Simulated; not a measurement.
# InSbCl: the cost of one run

Method: DFT PBE+D3(BJ), scalar-relativistic, plane waves, PAW.

6 further runs of the same task are left out: 6 set aside as unsound or not needed.

### 1 The structure to begin with

The structure is trigonal, space group P3m1 (No. 156). The conventional cell has a = 4.769 Å, b = 4.769 Å, c = 28.000 Å, α = 90.00°, β = 90.00°, γ = 120.00°. In (site symmetry 3m) has 3 Sb at 2.81 Å as nearest neighbours. Sb (site symmetry 3m) is surrounded by 3 In at 2.81 Å.

Coordinates:

```
CELL_PARAMETERS angstrom
4.76873 0.00000 0.00000
-2.38436 4.12984 0.00000
0.00000 0.00000 28.00000
ATOMIC_POSITIONS crystal
In 0.33333 0.66667 0.51004
Sb 0.66667 0.33333 0.48996
```

### 6 Plan of the scan

Atoms count from 1 in the order of the input.

Cl is moved over the surface cell; relaxed at each place: the height of the adsorbate's atoms; substrate rigid; the origin of the map has the adsorbate above In1.

The axes are (1) position of Cl3 along the first surface vector, from above In1: 9 values from 0.000 to 0.889, periodic; (2) position of Cl3 along the second surface vector, from above In1: 9 values from 0.000 to 0.889, periodic.

Relaxed at each point: the height of the adsorbate's atoms; substrate rigid. Points are written as (first, second).

The two vectors of the plane (Å): (4.645, 0.000, 0.000); (-2.323, 4.023, 0.000).

(The set-up runs are not shown.)

### 7 Grid point (2/9, 4/9) of the map's two axes

input.yaml reads:

```yaml
crystal:
  lattice:
    - [4.6453220799, 0.0, 0.0]
    - [-2.32266104, 4.0229669299, 0.0]
    - [0.0, 0.0, 16.27455784]
  atoms:
    - { symbol: In, position: [0.3333333333, 0.6666666667, 0.2933755797] }
    - { symbol: Sb, position: [0.6666666667, 0.3333333333, 0.2457824071] }
    - { symbol: Cl, position: [0.5555555556, 1.1111111111, 0.4010757314], spin: 1.0 }
basis:
  ecutwfc: 420
kpoints:
  mp_grid: { grid: [6, 6, 1] }
hamiltonian:
  xc: pbe
  pseudopotentials: { kind: paw, paw: { folder: soft_1 } }
  dispersion: d3bj
scf:
  occupations: { method: gaussian, width: 0.05 }
output:
  forces: true
  eigenvalues: true
  populations: true
magnetization:
  spin_polarized: true
relax:
  adjacent_minimum: "off"
  f_tol: 0.025
  max_steps: 16
  constraints: [{ sites: [0, 1] }, { sites: [2], fix: xy }]
efield:
  axis: 3
  dipole_correction: true
  ramp_width: 0.04
```

Launch:

```sh
> dft run input.yaml --threads 1 --pin off --max-ram 3072MiB --backend cpu --events-out ev --progress --plain --runs-dir out
```

**Question.** How long does this run take on 1 thread of Arm Neoverse N1, shared host, and how much memory does it need?

About 2.7 min, with a peak of 0.54 GiB.
